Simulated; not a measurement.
# C4H7Cl: energies of removing a hydrogen in Python

Wanted for C4H7Cl: energies of removing a hydrogen. SMILES: C=CCCCl.

Computed with an electronic-structure code through its Python package. Level of theory: r2SCAN/6-31G*.

## Step 1: Starting point

Bond lengths: C1–C2 1.297 Å, C2–C3 1.482 Å, C3–C4 1.521 Å, C4–Cl5 1.841 Å, C1–H6 1.148 Å, C1–H7 1.100 Å, C2–H8 1.043 Å, C3–H9 1.129 Å, C3–H10 1.128 Å, C4–H11 1.102 Å, C4–H12 1.039 Å. Angles (14 of 18 angles, heavy atoms first): C1–C2–C3 122.8°, C2–C3–C4 118.0°, C3–C4–Cl5 109.1°, C1–C2–H8 121.2°, C3–C2–H8 115.9°, C2–C1–H6 120.4°, C2–C1–H7 126.1°, C2–C3–H9 108.4°, C2–C3–H10 109.7°, C4–C3–H9 111.8°, C4–C3–H10 106.2°, C3–C4–H11 108.7°, C3–C4–H12 113.9°, Cl5–C4–H11 103.6°.

No structure file is read: the coordinates are typed or built in the script.

## Step 2: The code

Input file c4h7cl.py:

```python
import dft as az
from ase import Atoms


def energy_of(molecule, charge=0, unpaired=0):
    calc = molecule.calculation().basis(gaussian="6-31G*").functional("r2SCAN")
    if charge:
        calc = calc.charge(charge)
    if unpaired:
        calc = calc.spin("collinear", total=unpaired)
    return calc.run().report["free_energy_ev"]

def without(molecule, index):
    rest = az.Crystal.molecule()
    for i, site in enumerate(molecule.cartesian_sites):
        if i != index:
            rest = rest.atom(site.symbol, site.position_ang)
    return rest


def main() -> None:
    atoms = Atoms(["C", "C", "C", "C", "Cl", "H", "H", "H", "H", "H", "H", "H"], positions=[
        (-0.8271, 1.4742, 1.0094),
        (-0.7183, 0.2374, 0.6337),
        (0.569, -0.3625, 0.2116),
        (0.6968, -0.8399, -1.2265),
        (-0.4055, -2.2931, -1.479),
        (-1.8529, 1.9082, 1.2889),
        (-0.0206, 2.2229, 1.0195),
        (-1.5413, -0.4039, 0.6377),
        (0.8429, -1.1736, 0.9482),
        (1.4042, 0.3781, 0.3721),
        (0.271, -0.0725, -1.8922),
        (1.6588, -1.1305, -1.4894),
    ])
    system = az.Crystal.molecule_from_ase(atoms)

    whole = energy_of(system, 0)
    hydrogen = energy_of(az.Crystal.molecule().atom("H", (0, 0, 0)), 0, 1)
    print(f"E(molecule) = {whole:.5f} eV, E(H) = {hydrogen:.5f} eV")
    for index in [6, 7, 9]:
        radical = energy_of(without(system, index), 0, 1)
        print(f"H{index}: homolysis {96.485332 * (radical + hydrogen - whole):.1f} kJ/mol")


if __name__ == "__main__":
    main()
```

## Step 3: The input behind the calls

The package turns the script's settings into the engine's input (first run):

```yaml
crystal:
  periodic: [false, false, false]
  atoms:
    - { symbol: C, position_ang: [-0.8271, 1.4742, 1.0094] }
    - { symbol: C, position_ang: [-0.7183, 0.2374, 0.6337] }
    - { symbol: C, position_ang: [0.569, -0.3625, 0.2116] }
    - { symbol: C, position_ang: [0.6968, -0.8399, -1.2265] }
    - { symbol: Cl, position_ang: [-0.4055, -2.2931, -1.479] }
    - { symbol: H, position_ang: [-1.8529, 1.9082, 1.2889] }
    - { symbol: H, position_ang: [-0.0206, 2.2229, 1.0195] }
    - { symbol: H, position_ang: [-1.5413, -0.4039, 0.6377] }
    - { symbol: H, position_ang: [0.8429, -1.1736, 0.9482] }
    - { symbol: H, position_ang: [1.4042, 0.3781, 0.3721] }
    - { symbol: H, position_ang: [0.271, -0.0725, -1.8922] }
    - { symbol: H, position_ang: [1.6588, -1.1305, -1.4894] }
basis:
  gaussian:
    orbitals: "6-31G*"
hamiltonian:
  xc: r2scan
```

## Step 4: Launch

Command:

```
python c4h7cl.py
```

The log of the run:

```text
E(molecule) = -16779.87109 eV, E(H) = -13.55744 eV
H6: homolysis 484.2 kJ/mol
H7: homolysis 466.6 kJ/mol
H9: homolysis 436.9 kJ/mol
```

It took 39 s on 1 thread of Arm Neoverse V1, shared host; peak memory 0.28 GiB.

## Step 5: What changed from run to run

The engine's inputs for some of the other runs:

Run 2, against run 1:

```diff
@@ -4,12 +4 @@
-    - { symbol: C, position_ang: [-0.8271, 1.4742, 1.0094] }
-    - { symbol: C, position_ang: [-0.7183, 0.2374, 0.6337] }
-    - { symbol: C, position_ang: [0.569, -0.3625, 0.2116] }
-    - { symbol: C, position_ang: [0.6968, -0.8399, -1.2265] }
-    - { symbol: Cl, position_ang: [-0.4055, -2.2931, -1.479] }
-    - { symbol: H, position_ang: [-1.8529, 1.9082, 1.2889] }
-    - { symbol: H, position_ang: [-0.0206, 2.2229, 1.0195] }
-    - { symbol: H, position_ang: [-1.5413, -0.4039, 0.6377] }
-    - { symbol: H, position_ang: [0.8429, -1.1736, 0.9482] }
-    - { symbol: H, position_ang: [1.4042, 0.3781, 0.3721] }
-    - { symbol: H, position_ang: [0.271, -0.0725, -1.8922] }
-    - { symbol: H, position_ang: [1.6588, -1.1305, -1.4894] }
+    - { symbol: H, position_ang: [0.0, 0.0, 0.0] }
@@ -20,0 +10,3 @@
+magnetization:
+  spin_polarized: true
+  initial_magnetization: 1.0
```

Run 3, against run 1:

```diff
@@ -10 +9,0 @@
-    - { symbol: H, position_ang: [-0.0206, 2.2229, 1.0195] }
@@ -20,0 +20,3 @@
+magnetization:
+  spin_polarized: true
+  initial_magnetization: 1.0
```

Run 4, against run 1:

```diff
@@ -11 +10,0 @@
-    - { symbol: H, position_ang: [-1.5413, -0.4039, 0.6377] }
@@ -20,0 +20,3 @@
+magnetization:
+  spin_polarized: true
+  initial_magnetization: 1.0
```

## Step 6: What the script built

Run 5 starts from these 11 atoms:

```xyz
11

C    -0.827    1.474    1.009
C    -0.718    0.237    0.634
C     0.569   -0.362    0.212
C     0.697   -0.840   -1.226
Cl   -0.406   -2.293   -1.479
H    -1.853    1.908    1.289
H    -0.021    2.223    1.020
H    -1.541   -0.404    0.638
H     0.843   -1.174    0.948
H     0.271   -0.072   -1.892
H     1.659   -1.131   -1.489
```

## Step 7: The engine's runs

One row for each of the 5 runs:

| run | system | unpaired or total moment | energy (eV) | <S²> | SCF cycles | CPU time (s) |
| --- | --- | --- | --- | --- | --- | --- |
| 1 | C4H7Cl | not set | -16779.8711 | 0.00 | 17 | 5.5 |
| 2 | H | 1 | -13.5574 | 0.75 | 7 | 0.29 |
| 3 | C4H6Cl | 1 | -16761.2954 | 0.77 | 22 | 11 |
| 4 | C4H6Cl | 1 | -16761.4775 | 0.77 | 21 | 11 |
| 5 | C4H6Cl | 1 | -16761.7855 | 0.76 | 23 | 11 |

Totals carry meaning only in balanced differences at one level of theory.

## Step 8: Outcome

| quantity | value |
| --- | --- |
| weakest bond to hydrogen among those tried (homolysis) | H9 (counted from 0), 436.9 kJ/mol |
| runs compared | 5 |

What this shows: The fragments aren't relaxed and zero-point energy is left out, so these aren't bond dissociation enthalpies. All 5 runs converged, in 7 to 23 cycles. The geometry is a force-field or estimated start, not a minimum of this method, and the basis set is short of its limit. All parts are taken at fixed geometry, without zero-point energy.
